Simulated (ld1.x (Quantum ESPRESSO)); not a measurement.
**How the radius of the f waves shapes a TM semilocal potential for As**

Aim: generate and test one potential in full, then change the radius of the f waves and see what happens to hardness, ghosts and transferability.

Method: ld1.x (Quantum ESPRESSO) 7.5, PBEsol, scalar-relativistic.

3 further runs of the same task are left out: 3 set aside as unsound or not needed.

## Step 1: The design

The settings as typed:

| Quantity | Value |
| --- | --- |
| element | arsenic (As, Z = 33) |
| type | norm-conserving Troullier–Martins (semilocal form) |
| frozen core | [Ar] |
| valence charge | 15 |
| reference configuration | 3d10 4s2 4p1 (charge +2) |
| partial waves | 4s (bound): rc 1.65 bohr; 4p (bound): rc 1.90 bohr; 3d (bound): rc 0.80 bohr; 4f channel at 0.25 Ry: rc 1.50 bohr |
| local potential | the f channel |
| core correction | not asked for |

An earlier all-electron run gives the scale for the radii.

All-electron outer shells of the reference configuration (PBEsol, scalar-relativistic, ld1.x):

```json
{"shell": "3p", "level (eV)": "-154.85", "outermost node (bohr)": "0.22", "outermost maximum (bohr)": "0.52"}
{"shell": "3d", "level (eV)": "-61.96", "outermost node (bohr)": "–", "outermost maximum (bohr)": "0.47"}
{"shell": "4s", "level (eV)": "-33.49", "outermost node (bohr)": "0.73", "outermost maximum (bohr)": "1.57"}
{"shell": "4p", "level (eV)": "-22.70", "outermost node (bohr)": "0.77", "outermost maximum (bohr)": "1.83"}
{"shell": "4f", "level (eV)": "-4.04", "outermost node (bohr)": "–", "outermost maximum (bohr)": "5.77"}
```

## Step 2: The first potential

As.in reads:

```
 &input
   title='As', zed=33., rel=1, dft='PBESOL', iswitch=3,
   config='[Ar] 3d10 4s2 4p1 4f-2',
   nld=4, rlderiv=2.05, eminld=-7.0, emaxld=5.0, deld=0.02
 /
 &inputp
   pseudotype=1, tm=.true., lloc=3,
   nlcc=.false.,
   file_pseudopw='As.pp', file_wfcaegen='ae.wfc', file_wfcncgen='nc.wfc'
 /
4
4S  1  0   2.00   0.00  1.65  1.65  0.0
4P  2  1   1.00   0.00  1.90  1.90  0.0
3D  3  2  10.00   0.00  0.80  0.80  0.0
4F  4  3  -2.00   0.25  1.50  1.50  0.0
 &test
   configts(1)='3d10 4s2 4p1'
 /
```

Command:

```bash
ld1.x < As.in > As.out
```

Output in As.out (without the banner and most projector matrices):

```text
     Program LD1 v.7.5
     --------------------------- All-electron run ----------------------------

     As
     scalar relativistic calculation

     atomic number is 33.00
     dft =PBESOL   lsd =0 sic =0 latt =0  beta=0.20 tr2=1.0E-14
     Exchange-correlation= PBESOL
                           (   1   4  10   8   0   0   0)
     mesh =1209 r(mesh) =  99.83237 a.u. xmin = -7.00 dx = 0.01250
     1 Ry =  13.60569312 eV, c = 137.03599908

     n l     nl                  e(Ry)          e(Ha)          e(eV)
     1 0     1S 1( 2.00)      -862.2699      -431.1350    -11731.7801
     2 0     2S 1( 2.00)      -110.7654       -55.3827     -1507.0401
     2 1     2P 1( 6.00)       -97.3494       -48.6747     -1324.5065
     3 0     3S 1( 2.00)       -15.5294        -7.7647      -211.2887
     3 1     3P 1( 6.00)       -11.3809        -5.6904      -154.8445
     3 2     3D 1(10.00)        -4.5537        -2.2769       -61.9566
     4 0     4S 1( 2.00)        -2.4615        -1.2307       -33.4901
     4 1     4P 1( 1.00)        -1.6681        -0.8341       -22.6961

     final scf error:  3.4E-16 reached in  22 iterations

     Etot =   -4516.423421 Ry,   -2258.211711 Ha,  -61449.071082 eV

     Ekin =    4603.081739 Ry,    2301.540870 Ha,   62628.117565 eV
     Encl =  -10842.225011 Ry,   -5421.112505 Ha, -147515.986268 eV
     Eh   =    1885.558410 Ry,     942.779205 Ha,   25654.329088 eV
     Exc  =    -162.838559 Ry,     -81.419280 Ha,   -2215.531467 eV

     normalization and overlap integrals

     s(1S/1S) =  1.000000  <r> =   0.0455  <r2> =    0.0028  r(max) =   0.0299
     s(2S/2S) =  1.000000  <r> =   0.2029  <r2> =    0.0485  r(max) =   0.1701
     s(2P/2P) =  1.000000  <r> =   0.1773  <r2> =    0.0385  r(max) =   0.1358
     s(3S/3S) =  1.000000  <r> =   0.5987  <r2> =    0.4131  r(max) =   0.5239
     s(3P/3P) =  1.000000  <r> =   0.6173  <r2> =    0.4478  r(max) =   0.5239
     s(3D/3D) =  1.000000  <r> =   0.6754  <r2> =    0.5752  r(max) =   0.4740
     s(4S/4S) =  1.000000  <r> =   1.8059  <r2> =    3.7058  r(max) =   1.5738
     s(4P/4P) =  1.000000  <r> =   2.1383  <r2> =    5.2354  r(max) =   1.8285

     ------------------------ End of All-electron run ------------------------

     --------------------- Generating NC pseudopotential ---------------------

      Generating local pot.: lloc=3, matching radius rcloc =   1.5000

      Wfc   4S  rcut= 1.654  Using Troullier-Martins method

      Wfc   4P  rcut= 1.922  Using Troullier-Martins method

      Wfc   3D  rcut= 0.801  Using Troullier-Martins method

     ------------------- End of pseudopotential generation -------------------

     [... the all-electron block is printed once more ...]


     Computing logarithmic derivative in   2.05909
     Message from routine run_pseudo:
     Warning: convergence not achieved
     Computing logarithmic derivative in   2.05909
     Computing the partial wave expansion
     R is outside the sphere for l=    0 j= 0.00
     R is outside the sphere for l=    1 j= 0.00
     R is outside the sphere for l=    2 j= 0.00
       no projector for channel:   3

     ---------------------- Testing the pseudopotential ----------------------

     As
     scalar relativistic calculation

     atomic number is 33.00   valence charge is 15.00
     dft =PBESOL   lsd =0 sic =0 latt =0  beta=0.20 tr2=1.0E-14
     mesh =1209 r(mesh) =  99.83237 xmin = -7.00 dx = 0.01250

     n l     nl             e AE (Ry)        e PS (Ry)    De AE-PS (Ry)
     3 2     3D   1(10.00)       -4.55372       -4.55378        0.00006
     1 0     4S   1( 2.00)       -2.46148       -2.46149        0.00001
     2 1     4P   1( 1.00)       -1.66813       -1.66813        0.00000

     eps = 2.8E-12  iter =201

     Etot =   -4516.423421 Ry,   -2258.211711 Ha,  -61449.071082 eV
     Etotps =  -218.750082 Ry,    -109.375041 Ha,   -2976.246481 eV

     Ekin =     305.938640 Ry,     152.969320 Ha,    4162.507249 eV
     Encl =    -507.459754 Ry,    -253.729877 Ha,   -6904.341683 eV
     Ehrt =     174.067604 Ry,      87.033802 Ha,    2368.310405 eV
     Ecxc =     -24.150479 Ry,     -12.075240 Ha,    -328.584008 eV
     Epseu=    -167.146093 Ry,     -83.573046 Ha,   -2274.138444 eV

     ---------------------- End of pseudopotential test ----------------------
```

Run time: 6.5 s. Hardware: 1 thread, shared host. (Generation and the later configuration tests together.)

All-electron and pseudo partial waves u(r) = r·R(r), from the program's wave files:

| r (bohr) | 3d AE | 3d PS |
| --- | --- | --- |
| 0.095 | 0.1714 | 0.0597 |
| 0.190 | 0.5954 | 0.3789 |
| 0.285 | 0.9546 | 0.8642 |
| 0.380 | 1.1501 | 1.2054 |
| 0.475 | 1.2047 | 1.2800 |
| 0.570 | 1.1687 | 1.2004 |
| 0.665 | 1.0842 | 1.0884 |
| 0.760 | 0.9785 | 0.9786 |
| 0.855 | 0.8675 | 0.8675 |
| 0.950 | 0.7597 | 0.7597 |
| 1.045 | 0.6597 | 0.6597 |
| 1.140 | 0.5692 | 0.5692 |
| 1.235 | 0.4889 | 0.4889 |
| 1.330 | 0.4185 | 0.4185 |
| 1.425 | 0.3572 | 0.3572 |
| 1.520 | 0.3042 | 0.3042 |
| 1.615 | 0.2585 | 0.2585 |
| 1.710 | 0.2194 | 0.2194 |
| 1.805 | 0.1858 | 0.1858 |
| 1.900 | 0.1572 | 0.1572 |
| 1.995 | 0.1327 | 0.1327 |
| 2.090 | 0.1120 | 0.1120 |
| 2.185 | 0.0943 | 0.0943 |
| 2.280 | 0.0794 | 0.0794 |
| 2.375 | 0.0667 | 0.0667 |
| 2.470 | 0.0560 | 0.0560 |

## Step 3: Configuration tests

As.test.in reads:

```
 &input
   title='As', zed=33., rel=1, dft='PBESOL', iswitch=2,
   config='[Ar] 3d10 4s2 4p1 4f-2'
 /
 &test
   file_pseudo='As.pp', nconf=8,
   configts(1)='3d10 4s2 4p1',
   configts(2)='3d10 4s2 4p3',
   configts(3)='3d10 4s2 4p2',
   configts(4)='3d10 4s2 4p0',
   configts(5)='3d10 4s0 4p5',
   configts(6)='3d10 4s1 4p3',
   configts(7)='3d10 4s1 4p0',
   configts(8)='3d9 4s2 4p4'
 /
```

Command:

```bash
ld1.x < As.test.in > As.test.out
```

As.test.out, the pseudopotential blocks, each with the warnings that came before it:

```text
     ---------------------- Testing the pseudopotential ----------------------

     As
     scalar relativistic calculation

     atomic number is 33.00   valence charge is 15.00
     dft =PBESOL   lsd =0 sic =0 latt =0  beta=0.20 tr2=1.0E-14
     mesh =1209 r(mesh) =  99.83237 xmin = -7.00 dx = 0.01250

     n l     nl             e AE (Ry)        e PS (Ry)    De AE-PS (Ry)
     3 2     3D   1(10.00)       -4.55372       -4.55378        0.00006
     1 0     4S   1( 2.00)       -2.46148       -2.46149        0.00001
     2 1     4P   1( 1.00)       -1.66813       -1.66813        0.00000

     eps = 5.1E-15  iter =153

     Etot =   -4516.423421 Ry,   -2258.211711 Ha,  -61449.071082 eV
     Etotps =  -218.750082 Ry,    -109.375041 Ha,   -2976.246481 eV

     Ekin =     305.939811 Ry,     152.969906 Ha,    4162.523185 eV
     Encl =    -507.459754 Ry,    -253.729877 Ha,   -6904.341683 eV
     Ehrt =     174.067604 Ry,      87.033802 Ha,    2368.310405 eV
     Ecxc =     -24.150479 Ry,     -12.075240 Ha,    -328.584008 eV
     Epseu=    -167.147264 Ry,     -83.573632 Ha,   -2274.154379 eV

     ---------------------- End of pseudopotential test ----------------------

     Warning: convergence not achieved
     ---------------------- Testing the pseudopotential ----------------------

     As
     [...]
     n l     nl             e AE (Ry)        e PS (Ry)    De AE-PS (Ry)
     3 2     3D   1(10.00)       -2.98719       -3.00181        0.01463  !
     1 0     4S   1( 2.00)       -1.06594       -1.06663        0.00069
     2 1     4P   1( 3.00)       -0.38192       -0.38221        0.00029

     eps = 5.1E-13  iter =201

     Etot =   -4518.415180 Ry,   -2259.207590 Ha,  -61476.170341 eV
     Etotps =  -220.742543 Ry,    -110.371272 Ha,   -3003.355301 eV
     dEtot_ae =      -1.991759 Ry
     dEtot_ps =      -1.992462 Ry,   Delta E=       0.000703 Ry

     [...]
     ---------------------- End of pseudopotential test ----------------------

     Warning: convergence not achieved
     ---------------------- Testing the pseudopotential ----------------------

     As
     [...]
     n l     nl             e AE (Ry)        e PS (Ry)    De AE-PS (Ry)
     3 2     3D   1(10.00)       -3.70484       -3.71427        0.00943  !
     1 0     4S   1( 2.00)       -1.71853       -1.71902        0.00049
     2 1     4P   1( 2.00)       -0.98166       -0.98190        0.00024

     eps = 5.6E-12  iter =201

     Etot =   -4517.742078 Ry,   -2258.871039 Ha,  -61467.012316 eV
     Etotps =  -220.069062 Ry,    -110.034531 Ha,   -2994.192126 eV
     dEtot_ae =      -1.318656 Ry
     dEtot_ps =      -1.318981 Ry,   Delta E=       0.000324 Ry

     [...]
     ---------------------- End of pseudopotential test ----------------------

     Warning: convergence not achieved
     ---------------------- Testing the pseudopotential ----------------------

     As
     [...]
     n l     nl             e AE (Ry)        e PS (Ry)    De AE-PS (Ry)
     3 2     3D   1(10.00)       -5.50826       -5.49481       -0.01344  !
     1 0     4S   1( 2.00)       -3.26783       -3.26699       -0.00084
     2 1     4P   1( 0.00)       -2.41608       -2.41561       -0.00047

     eps = 1.7E-11  iter =201

     Etot =   -4514.385827 Ry,   -2257.192914 Ha,  -61421.348207 eV
     Etotps =  -216.712383 Ry,    -108.356191 Ha,   -2948.522178 eV
     dEtot_ae =       2.037594 Ry
     dEtot_ps =       2.037699 Ry,   Delta E=      -0.000105 Ry

     [...]
     ---------------------- End of pseudopotential test ----------------------

     ---------------------- Testing the pseudopotential ----------------------

     As
     [...]
     n l     nl             e AE (Ry)        e PS (Ry)    De AE-PS (Ry)
     3 2     3D   1(10.00)       -3.22326       -3.23919        0.01594  !
     1 0     4S   1( 0.00)       -1.18971       -1.19025        0.00053
     2 1     4P   1( 5.00)       -0.47281       -0.47287        0.00005

     eps = 5.1E-15  iter = 37

     Etot =   -4517.013348 Ry,   -2258.506674 Ha,  -61457.097448 eV
     Etotps =  -219.339737 Ry,    -109.669868 Ha,   -2984.269147 eV
     dEtot_ae =      -0.589927 Ry
     dEtot_ps =      -0.589655 Ry,   Delta E=      -0.000272 Ry

     [...]
     ---------------------- End of pseudopotential test ----------------------

     Warning: convergence not achieved
     ---------------------- Testing the pseudopotential ----------------------

     As
     [...]
     n l     nl             e AE (Ry)        e PS (Ry)    De AE-PS (Ry)
     3 2     3D   1(10.00)       -3.82674       -3.83669        0.00995  !
     1 0     4S   1( 1.00)       -1.78483       -1.78512        0.00029
     2 1     4P   1( 3.00)       -1.03486       -1.03489        0.00002

     eps = 8.4E-12  iter =201

     Etot =   -4516.998642 Ry,   -2258.499321 Ha,  -61456.897361 eV
     Etotps =  -219.325315 Ry,    -109.662658 Ha,   -2984.072932 eV
     dEtot_ae =      -0.575221 Ry
     dEtot_ps =      -0.575234 Ry,   Delta E=       0.000013 Ry

     [...]
     ---------------------- End of pseudopotential test ----------------------

     Warning: convergence not achieved
     ---------------------- Testing the pseudopotential ----------------------

     As
     [...]
     n l     nl             e AE (Ry)        e PS (Ry)    De AE-PS (Ry)
     3 2     3D   1(10.00)       -6.65992       -6.63055       -0.02937  !
     1 0     4S   1( 1.00)       -4.18019       -4.17558       -0.00460
     2 1     4P   1( 0.00)       -3.26429       -3.26084       -0.00345

     eps = 3.8E-12  iter =201

     Etot =   -4510.664663 Ry,   -2255.332331 Ha,  -61370.719182 eV
     Etotps =  -212.993088 Ry,    -106.496544 Ha,   -2897.918597 eV
     dEtot_ae =       5.758758 Ry
     dEtot_ps =       5.756993 Ry,   Delta E=       0.001765 Ry

     [...]
     ---------------------- End of pseudopotential test ----------------------

     Warning: convergence not achieved
     ---------------------- Testing the pseudopotential ----------------------

     As
     [...]
     n l     nl             e AE (Ry)        e PS (Ry)    De AE-PS (Ry)
     3 2     3D   1( 9.00)       -3.77197       -3.87387        0.10190  !
     1 0     4S   1( 2.00)       -1.23146       -1.22982       -0.00163
     2 1     4P   1( 4.00)       -0.47492       -0.47112       -0.00380

     eps = 1.3E-12  iter =201

     Etot =   -4515.468225 Ry,   -2257.734112 Ha,  -61436.074973 eV
     Etotps =  -217.737274 Ry,    -108.868637 Ha,   -2962.466537 eV
     dEtot_ae =       0.955196 Ry
     dEtot_ps =       1.012807 Ry,   Delta E=      -0.057611 Ry

     [...]
     ---------------------- End of pseudopotential test ----------------------
```

Energies count from the reference configuration 3d10 4s2 4p1; the error is all-electron less pseudo. A star marks tests that logged a warning. The frozen-core shift comes from a second all-electron run, not shown, with the core orbitals held at their reference shape; it is that run's ΔE less the relaxed one.

| valence configuration | charge | ΔE all-electron (eV) | error AE − PS (meV) | frozen-core shift (meV) |
| --- | --- | --- | --- | --- |
| 3d10 4s2 4p3 * | 0 | -27.099 | +9.6 | -2.1 |
| 3d10 4s2 4p2 * | +1 | -17.941 | +4.4 | -1.6 |
| 3d10 4s2 4p0 * | +3 | 27.723 | -1.4 | +4.1 |
| 3d10 4s0 4p5 | 0 | -8.026 | -3.7 | -1.7 |
| 3d10 4s1 4p3 * | +1 | -7.826 | +0.2 | -1.4 |
| 3d10 4s1 4p0 * | +4 | 78.352 | +24 | +18 |
| 3d9 4s2 4p4 * | 0 | 12.996 | -784 | +317 |

(Continued in part 2 of 2.)
